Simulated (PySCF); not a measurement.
# C₃H₆BFO: core binding energies at several levels of theory, part 2 of 4

PySCF 2.14.0. Atoms count from 0. Earlier steps stand in the parts before.

### 5 Core-electron binding energies: PBE0, X2C

Job settings and geometry (Å):

```
{"job": {"kind": "xps", "xc": "PBE0"}, "charge": 0, "multiplicity": 1}
C      2.544875     0.489932     0.602281
C      1.496619     0.099244    -0.115738
F      1.607290    -0.270723    -1.382303
O      0.250305     0.031543     0.364740
B     -0.905273    -0.208709    -0.334713
C     -2.243557    -0.261492     0.462534
H      3.534366     0.514604     0.149758
H      2.402236     0.784221     1.640163
H     -0.847386    -0.364077    -1.530871
H     -2.739895    -1.232276     0.290978
H     -2.942404     0.495410     0.066238
H     -2.121259    -0.106411     1.543641
```

Method: delta-SCF UKS PBE0, pcX-2 on the ionised atom, pcseg-1 elsewhere, spin-free X2C.

Log:

```text
ground state, core basis on atom 0 (C), 145 functions
  cycle   1  E = -317.55313310  |g| = 6.89e-01
  cycle   2  E = -317.47265018  |g| = 9.37e-01
  cycle   3  E = -317.64789304  |g| = 8.53e-02
  cycle   4  E = -317.64942946  |g| = 3.85e-02
  cycle   5  E = -317.64972589  |g| = 1.04e-02
  cycle   6  E = -317.64974723  |g| = 2.98e-03
  cycle   7  E = -317.64974791  |g| = 8.13e-04
  cycle   8  E = -317.64974781  |g| = 2.70e-04
  E(ground) = -317.64987459 Eh
hole in C 1s of atom 0
  cycle   1  E = -306.42963591  |g| = 1.51e+00
  cycle   2  E = -306.06698277  |g| = 1.61e+00
  cycle   3  E = -306.94769011  |g| = 3.44e-01
  cycle   4  E = -306.98056187  |g| = 1.97e-01
  cycle   5  E = -306.99382658  |g| = 3.46e-02
  cycle   6  E = -306.99425139  |g| = 1.26e-02
  cycle   7  E = -306.99432378  |g| = 4.22e-03
  cycle   8  E = -306.99433613  |g| = 2.39e-03
  cycle   9  E = -306.99434255  |g| = 9.64e-04
  cycle  10  E = -306.99434416  |g| = 4.14e-04
  E(ion) = -306.99450793 Eh   <S^2> = 0.7687   hole on atom = 1.000   binding energy = 289.947 eV
ground state, core basis on atom 1 (C), 145 functions
  cycle   1  E = -317.65640508  |g| = 6.51e-02
  cycle   2  E = -317.65614983  |g| = 4.57e-02
  cycle   3  E = -317.65643571  |g| = 2.79e-02
  cycle   4  E = -317.65661483  |g| = 4.83e-03
  cycle   5  E = -317.65661922  |g| = 4.33e-04
  E(ground) = -317.65683528 Eh
hole in C 1s of atom 1
  cycle   1  E = -306.28927110  |g| = 1.52e+00
  cycle   2  E = -305.32913280  |g| = 2.09e+00
  cycle   3  E = -306.77285046  |g| = 4.03e-01
  cycle   4  E = -306.81952752  |g| = 2.22e-01
  cycle   5  E = -306.83957698  |g| = 7.13e-02
  cycle   6  E = -306.84154711  |g| = 1.62e-02
  cycle   7  E = -306.84174664  |g| = 5.66e-03
  cycle   8  E = -306.84186789  |g| = 3.86e-03
  cycle   9  E = -306.84195162  |g| = 2.11e-03
  cycle  10  E = -306.84197497  |g| = 6.61e-04
  cycle  11  E = -306.84197625  |g| = 3.97e-04
  E(ion) = -306.84217887 Eh   <S^2> = 0.8086   hole on atom = 1.000   binding energy = 294.282 eV
ground state, core basis on atom 2 (F), 145 functions
  cycle   1  E = -317.69853456  |g| = 1.11e-01
  cycle   2  E = -317.69832725  |g| = 5.24e-02
  cycle   3  E = -317.69838324  |g| = 4.94e-02
  cycle   4  E = -317.69873497  |g| = 3.35e-03
  cycle   5  E = -317.69873705  |g| = 6.69e-04
  cycle   6  E = -317.69873757  |g| = 1.45e-04
  E(ground) = -317.69894136 Eh
hole in F 1s of atom 2
  cycle   1  E = -291.33905309  |g| = 2.60e+00
  cycle   2  E = -291.26716942  |g| = 2.11e+00
  cycle   3  E = -292.13867354  |g| = 5.03e-01
  cycle   4  E = -292.18377136  |g| = 3.60e-01
  cycle   5  E = -292.24144606  |g| = 2.82e-02
  cycle   6  E = -292.24156463  |g| = 2.45e-02
  cycle   7  E = -292.24182140  |g| = 3.20e-03
  cycle   8  E = -292.24182653  |g| = 8.97e-04
  cycle   9  E = -292.24182729  |g| = 2.77e-04
  E(ion) = -292.24205016 Eh   <S^2> = 0.7555   hole on atom = 1.000   binding energy = 692.717 eV
ground state, core basis on atom 3 (O), 145 functions
  cycle   1  E = -317.67623847  |g| = 1.15e-01
  cycle   2  E = -317.67503096  |g| = 1.15e-01
  cycle   3  E = -317.67696498  |g| = 3.41e-02
  cycle   4  E = -317.67714401  |g| = 8.34e-03
  cycle   5  E = -317.67715507  |g| = 9.01e-04
  cycle   6  E = -317.67715568  |g| = 2.73e-04
  E(ground) = -317.67728564 Eh
hole in O 1s of atom 3
  cycle   1  E = -297.04614018  |g| = 2.24e+00
  cycle   2  E = -296.68110472  |g| = 2.14e+00
  cycle   3  E = -297.79154484  |g| = 4.38e-01
  cycle   4  E = -297.82396810  |g| = 3.08e-01
  cycle   5  E = -297.86670049  |g| = 4.16e-02
  cycle   6  E = -297.86726722  |g| = 1.89e-02
  cycle   7  E = -297.86739890  |g| = 4.17e-03
  cycle   8  E = -297.86740588  |g| = 1.20e-03
  cycle   9  E = -297.86740689  |g| = 3.34e-04
  E(ion) = -297.86746227 Eh   <S^2> = 0.7579   hole on atom = 1.000   binding energy = 539.053 eV
ground state, core basis on atom 4 (B), 145 functions
  cycle   1  E = -317.64364073  |g| = 7.49e-02
  cycle   2  E = -317.64268951  |g| = 9.45e-02
  cycle   3  E = -317.64425095  |g| = 1.48e-02
  cycle   4  E = -317.64428473  |g| = 6.11e-03
  cycle   5  E = -317.64429351  |g| = 8.82e-04
  cycle   6  E = -317.64429366  |g| = 1.98e-04
  E(ground) = -317.64438405 Eh
hole in B 1s of atom 4
  cycle   1  E = -310.01479922  |g| = 1.17e+00
  cycle   2  E = -308.59349142  |g| = 1.79e+00
  cycle   3  E = -310.24540811  |g| = 5.49e-01
  cycle   4  E = -310.41715463  |g| = 1.45e-01
  cycle   5  E = -310.42434663  |g| = 9.65e-02
  cycle   6  E = -310.42849018  |g| = 3.11e-02
  cycle   7  E = -310.42921467  |g| = 1.28e-02
  cycle   8  E = -310.42951154  |g| = 9.37e-03
  cycle   9  E = -310.42984557  |g| = 7.48e-03
  cycle  10  E = -310.43015617  |g| = 5.27e-03
  cycle  11  E = -310.43021389  |g| = 3.16e-03
  cycle  12  E = -310.43022066  |g| = 1.00e-03
  cycle  13  E = -310.43022221  |g| = 8.44e-04
  cycle  14  E = -310.43022219  |g| = 5.02e-04
  cycle  15  E = -310.43022352  |g| = 1.88e-04
  E(ion) = -310.43031555 Eh   <S^2> = 0.9396   hole on atom = 1.000   binding energy = 196.305 eV
ground state, core basis on atom 5 (C), 145 functions
  cycle   1  E = -317.64642521  |g| = 5.75e-02
  cycle   2  E = -317.64641149  |g| = 1.43e-02
  cycle   3  E = -317.64638443  |g| = 1.87e-02
  cycle   4  E = -317.64644994  |g| = 1.74e-03
  cycle   5  E = -317.64645204  |g| = 1.81e-04
  E(ground) = -317.64660368 Eh
hole in C 1s of atom 5
  cycle   1  E = -306.44625015  |g| = 1.51e+00
  cycle   2  E = -306.19592504  |g| = 1.49e+00
  cycle   3  E = -306.96531737  |g| = 2.58e-01
  cycle   4  E = -306.98439653  |g| = 1.47e-01
  cycle   5  E = -306.99360098  |g| = 2.58e-02
  cycle   6  E = -306.99382559  |g| = 8.84e-03
  cycle   7  E = -306.99386226  |g| = 2.10e-03
  cycle   8  E = -306.99386515  |g| = 1.64e-03
  cycle   9  E = -306.99386737  |g| = 5.68e-04
  cycle  10  E = -306.99386779  |g| = 2.64e-04
  E(ion) = -306.99402891 Eh   <S^2> = 0.7619   hole on atom = 1.000   binding energy = 289.871 eV
```


Binding energies by hole, beside the orbital energy of the ground state; the difference holds orbital relaxation and, for a density functional, its self-interaction error:

```tsv
hole	stands for	environment	ΔSCF (eV)	−ε (eV)	⟨S²⟩
C1s on C0	C0	β carbon of an enol-ether or enamine type C=C	289.95	278.3	0.769
C1s on C1	C1	alkene carbon bearing oxygen bonded to F	294.28	282.4	0.809
F1s on F2	F2	vinylic fluorine	692.72	675.5	0.756
O1s on O3	O3	oxygen bonded to C, B	539.05	524.6	0.758
B1s on B4	B4	boron bonded to C, O, H	196.30 (doubtful)	185.5	0.940
C1s on C5	C5	methyl carbon bonded to B	289.87	277.8	0.762
```

Doubtful: the ion did not converge, its hole moved, or its ⟨S²⟩ is well above 0.75.

### 6 X-ray photoelectron lines: PBE, X2C

Same as in step 5 but for these lines:

```diff
@@ -1,2 +1,2 @@
-{"job": {"kind": "xps", "xc": "PBE0"}, "charge": 0, "multiplicity": 1}
+{"job": {"kind": "xps", "xc": "PBE"}, "charge": 0, "multiplicity": 1}
 C      2.544875     0.489932     0.602281
```

Method: delta-SCF UKS PBE, pcX-2 on the ionised atom, pcseg-1 elsewhere, spin-free X2C.

Log:

```text
ground state, core basis on atom 0 (C), 145 functions
  cycle   1  E = -317.49555803  |g| = 8.07e-01
  cycle   2  E = -317.15739749  |g| = 1.46e+00
  cycle   3  E = -317.62058646  |g| = 2.42e-01
  cycle   4  E = -317.63469274  |g| = 7.47e-02
  cycle   5  E = -317.63559166  |g| = 3.48e-02
  cycle   6  E = -317.63582845  |g| = 9.58e-03
  cycle   7  E = -317.63584910  |g| = 4.36e-03
  cycle   8  E = -317.63585087  |g| = 9.49e-04
  cycle   9  E = -317.63585248  |g| = 2.45e-04
  E(ground) = -317.63601591 Eh
hole in C 1s of atom 0
  cycle   1  E = -306.42917503  |g| = 1.52e+00
  cycle   2  E = -305.40582900  |g| = 2.05e+00
  cycle   3  E = -306.89416770  |g| = 4.98e-01
  cycle   4  E = -306.93408670  |g| = 4.13e-01
  cycle   5  E = -306.99319210  |g| = 7.26e-02
  cycle   6  E = -306.99487260  |g| = 3.72e-02
  cycle   7  E = -306.99535479  |g| = 1.05e-02
  cycle   8  E = -306.99539801  |g| = 2.93e-03
  cycle   9  E = -306.99540171  |g| = 8.37e-04
  cycle  10  E = -306.99540179  |g| = 3.42e-04
  E(ion) = -306.99561338 Eh   <S^2> = 0.7639   hole on atom = 1.000   binding energy = 289.540 eV
ground state, core basis on atom 1 (C), 145 functions
  cycle   1  E = -317.64142563  |g| = 8.07e-02
  cycle   2  E = -317.64025434  |g| = 7.91e-02
  cycle   3  E = -317.64092506  |g| = 5.59e-02
  cycle   4  E = -317.64165997  |g| = 1.89e-02
  cycle   5  E = -317.64173959  |g| = 1.47e-03
  cycle   6  E = -317.64173997  |g| = 4.26e-04
  E(ground) = -317.64202988 Eh
hole in C 1s of atom 1
  cycle   1  E = -306.29522289  |g| = 1.53e+00
  cycle   2  E = -300.11505973  |g| = 3.71e+00
  cycle   3  E = -306.46136067  |g| = 9.40e-01
  cycle   4  E = -306.70934790  |g| = 6.29e-01
  cycle   5  E = -306.82528406  |g| = 2.08e-01
  cycle   6  E = -306.83952772  |g| = 1.25e-01
  cycle   7  E = -306.84748617  |g| = 3.60e-02
  cycle   8  E = -306.84800869  |g| = 1.48e-02
  cycle   9  E = -306.84808816  |g| = 4.71e-03
  cycle  10  E = -306.84810097  |g| = 1.36e-03
  cycle  11  E = -306.84810483  |g| = 6.65e-04
  cycle  12  E = -306.84810495  |g| = 3.66e-04
  E(ion) = -306.84837388 Eh   <S^2> = 0.7779   hole on atom = 1.000   binding energy = 293.710 eV
ground state, core basis on atom 2 (F), 145 functions
  cycle   1  E = -317.68376249  |g| = 1.39e-01
  cycle   2  E = -317.68282567  |g| = 8.95e-02
  cycle   3  E = -317.68254822  |g| = 9.80e-02
  cycle   4  E = -317.68400930  |g| = 1.27e-02
  cycle   5  E = -317.68404863  |g| = 1.57e-03
  cycle   6  E = -317.68404832  |g| = 1.18e-03
  cycle   7  E = -317.68404803  |g| = 1.30e-04
  E(ground) = -317.68430624 Eh
hole in F 1s of atom 2
  cycle   1  E = -291.33140094  |g| = 2.61e+00
  cycle   2  E = -290.02493097  |g| = 2.78e+00
  cycle   3  E = -291.71688443  |g| = 9.99e-01
  cycle   4  E = -292.04259063  |g| = 6.26e-01
  cycle   5  E = -292.20643299  |g| = 2.40e-01
  cycle   6  E = -292.23310601  |g| = 1.11e-01
  cycle   7  E = -292.23783986  |g| = 4.03e-02
  cycle   8  E = -292.23851644  |g| = 5.12e-03
  cycle   9  E = -292.23852672  |g| = 1.37e-03
  cycle  10  E = -292.23852822  |g| = 4.03e-04
  E(ion) = -292.23881406 Eh   <S^2> = 0.7544   hole on atom = 1.000   binding energy = 692.407 eV
ground state, core basis on atom 3 (O), 145 functions
  cycle   1  E = -317.66121587  |g| = 1.32e-01
  cycle   2  E = -317.65783061  |g| = 1.61e-01
  cycle   3  E = -317.66134333  |g| = 6.82e-02
  cycle   4  E = -317.66207674  |g| = 1.83e-02
  cycle   5  E = -317.66213180  |g| = 2.10e-03
  cycle   6  E = -317.66213200  |g| = 1.15e-03
  cycle   7  E = -317.66213391  |g| = 1.88e-04
  E(ground) = -317.66231016 Eh
hole in O 1s of atom 3
  cycle   1  E = -297.04065991  |g| = 2.25e+00
  cycle   2  E = -295.85352053  |g| = 2.66e+00
  cycle   3  E = -297.59381649  |g| = 7.60e-01
  cycle   4  E = -297.66037409  |g| = 6.33e-01
  cycle   5  E = -297.85467530  |g| = 1.47e-01
  cycle   6  E = -297.86096475  |g| = 8.48e-02
  cycle   7  E = -297.86378584  |g| = 1.67e-02
  cycle   8  E = -297.86390027  |g| = 4.12e-03
  cycle   9  E = -297.86390728  |g| = 1.02e-03
  cycle  10  E = -297.86390841  |g| = 2.39e-04
  E(ion) = -297.86397865 Eh   <S^2> = 0.7564   hole on atom = 1.000   binding energy = 538.740 eV
ground state, core basis on atom 4 (B), 145 functions
  cycle   1  E = -317.62986076  |g| = 8.58e-02
  cycle   2  E = -317.62696019  |g| = 1.41e-01
  cycle   3  E = -317.63049330  |g| = 2.76e-02
  cycle   4  E = -317.63058478  |g| = 1.53e-02
  cycle   5  E = -317.63064101  |g| = 3.27e-03
  cycle   6  E = -317.63064315  |g| = 8.70e-04
  cycle   7  E = -317.63064587  |g| = 1.93e-04
  E(ground) = -317.63075906 Eh
hole in B 1s of atom 4
  cycle   1  E = -310.01589986  |g| = 1.18e+00
  cycle   2  E = -307.95676859  |g| = 2.13e+00
  cycle   3  E = -310.21686366  |g| = 6.06e-01
  cycle   4  E = -310.34320872  |g| = 3.81e-01
  cycle   5  E = -310.41439058  |g| = 1.93e-01
  cycle   6  E = -310.43615197  |g| = 8.40e-02
  cycle   7  E = -310.43925410  |g| = 2.97e-02
  cycle   8  E = -310.43959306  |g| = 1.44e-02
  cycle   9  E = -310.43974134  |g| = 5.71e-03
  cycle  10  E = -310.43977759  |g| = 3.26e-03
  cycle  11  E = -310.43979466  |g| = 2.29e-03
  cycle  12  E = -310.43980002  |g| = 5.97e-04
  cycle  13  E = -310.43980045  |g| = 2.60e-04
  E(ion) = -310.43991932 Eh   <S^2> = 0.8789   hole on atom = 1.000   binding energy = 195.673 eV
ground state, core basis on atom 5 (C), 145 functions
  cycle   1  E = -317.63295549  |g| = 7.22e-02
  cycle   2  E = -317.63284164  |g| = 2.72e-02
  cycle   3  E = -317.63259528  |g| = 4.43e-02
  cycle   4  E = -317.63300051  |g| = 5.35e-03
  cycle   5  E = -317.63300812  |g| = 6.66e-04
  cycle   6  E = -317.63300854  |g| = 2.84e-04
  E(ground) = -317.63318958 Eh
hole in C 1s of atom 5
  cycle   1  E = -306.44441946  |g| = 1.52e+00
  cycle   2  E = -304.81832261  |g| = 2.17e+00
  cycle   3  E = -306.81737732  |g| = 5.48e-01
  cycle   4  E = -306.88835967  |g| = 4.23e-01
  cycle   5  E = -306.97677078  |g| = 1.82e-01
  cycle   6  E = -306.99252242  |g| = 7.34e-02
  cycle   7  E = -306.99487099  |g| = 2.11e-02
  cycle   8  E = -306.99503934  |g| = 1.14e-02
  cycle   9  E = -306.99509838  |g| = 2.94e-03
  cycle  10  E = -306.99510178  |g| = 6.50e-04
  cycle  11  E = -306.99510259  |g| = 4.84e-04
  E(ion) = -306.99530589 Eh   <S^2> = 0.7598   hole on atom = 1.000   binding energy = 289.472 eV
```


Binding energies by hole, beside the orbital energy of the ground state; the difference holds orbital relaxation and, for a density functional, its self-interaction error:

```tsv
hole	stands for	environment	ΔSCF (eV)	−ε (eV)	⟨S²⟩
C1s on C0	C0	β carbon of an enol-ether or enamine type C=C	289.54	269.1	0.764
C1s on C1	C1	alkene carbon bearing oxygen bonded to F	293.71	272.9	0.778
F1s on F2	F2	vinylic fluorine	692.41	661.5	0.754
O1s on O3	O3	oxygen bonded to C, B	538.74	512.1	0.756
B1s on B4	B4	boron bonded to C, O, H	195.67 (doubtful)	177.8	0.879
C1s on C5	C5	methyl carbon bonded to B	289.47	268.6	0.760
```

Doubtful: the ion did not converge, its hole moved, or its ⟨S²⟩ is well above 0.75.

(Part 2 of 4 ends here.)

Time and hardware: 9 timed runs behind this (inputs of 12 atoms; 1 unconverged or failed) lasted 16 s to 1.7 min of wall time each (median 26 s), on one thread of Arm Neoverse V2. The hosts were shared with other jobs, which can slow a run.
